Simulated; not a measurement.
# C5H9NS: the cost of one run

Program: an electronic-structure code. Level of theory: RKS LDA/STO-3G. These are calculated values, not measurements.

## Step 1: Starting point

Bond lengths (14 of 15 bonds, heavy atoms first): C1–C2 1.136 Å, C2–N3 1.450 Å, N3–C4 1.415 Å, N3–C5 1.485 Å, C5–S6 1.801 Å, S6–C7 1.796 Å, C1–H8 1.111 Å, C4–H9 1.026 Å, C4–H10 1.151 Å, C4–H11 1.141 Å, C5–H12 1.113 Å, C5–H13 1.123 Å, C7–H14 1.111 Å, C7–H15 1.117 Å. Angles (14 of 24 angles, heavy atoms first): C1–C2–N3 179.6°, C2–N3–C4 118.0°, C2–N3–C5 114.0°, C4–N3–C5 112.1°, N3–C5–S6 113.1°, C5–S6–C7 99.7°, C2–C1–H8 176.5°, N3–C4–H9 117.2°, N3–C4–H10 110.5°, N3–C4–H11 108.4°, N3–C5–H12 111.8°, N3–C5–H13 108.1°, S6–C5–H12 109.0°, S6–C5–H13 109.0°.

As a file:

```xyz
16

C    -2.4118    1.5493    0.6236
C    -1.6114    0.7805    0.3791
N    -0.5942   -0.2067    0.0748
C    -1.0116   -1.5375   -0.1655
C     0.5919   -0.1453    0.9660
S     2.1230   -0.6086    0.1383
C     2.1647    0.6457   -1.1465
H    -3.1792    2.3324    0.8047
H    -0.2998   -2.2001   -0.4924
H    -1.5041   -1.9810    0.7756
H    -1.8821   -1.5150   -0.9033
H     0.4624   -0.7817    1.8695
H     0.6865    0.9059    1.3496
H     2.0633    1.6538   -0.6909
H     1.3033    0.4881   -1.8395
H     3.0762    0.5975   -1.6988
```

## Step 2: Relaxing the start

File input.yaml:

```yaml
crystal:
  periodic: [false, false, false]
  atoms:
    - { symbol: C, position_ang: [-2.4118, 1.5493, 0.6236] }
    - { symbol: C, position_ang: [-1.6114, 0.7805, 0.3791] }
    - { symbol: "N", position_ang: [-0.5942, -0.2067, 0.0748] }
    - { symbol: C, position_ang: [-1.0116, -1.5375, -0.1655] }
    - { symbol: C, position_ang: [0.5919, -0.1453, 0.966] }
    - { symbol: S, position_ang: [2.123, -0.6086, 0.1383] }
    - { symbol: C, position_ang: [2.1647, 0.6457, -1.1465] }
    - { symbol: H, position_ang: [-3.1792, 2.3324, 0.8047] }
    - { symbol: H, position_ang: [-0.2998, -2.2001, -0.4924] }
    - { symbol: H, position_ang: [-1.5041, -1.981, 0.7756] }
    - { symbol: H, position_ang: [-1.8821, -1.515, -0.9033] }
    - { symbol: H, position_ang: [0.4624, -0.7817, 1.8695] }
    - { symbol: H, position_ang: [0.6865, 0.9059, 1.3496] }
    - { symbol: H, position_ang: [2.0633, 1.6538, -0.6909] }
    - { symbol: H, position_ang: [1.3033, 0.4881, -1.8395] }
    - { symbol: H, position_ang: [3.0762, 0.5975, -1.6988] }
basis:
  gaussian: { orbitals: STO-3G }
hamiltonian:
  xc: lda
relax:
  f_tol: 0.02
  max_steps: 40
output:
  orbitals: {}
```

The run is started by

```sh
> dft run input.yaml --threads 1 --pin off --max-ram 2048MiB --backend cpu --events-out ev --progress --plain --runs-dir out
```

Q: Estimate wall time and peak memory on 1 thread of an x86-64 CPU, shared host.

About 31 s, with a peak of 0.15 GiB.
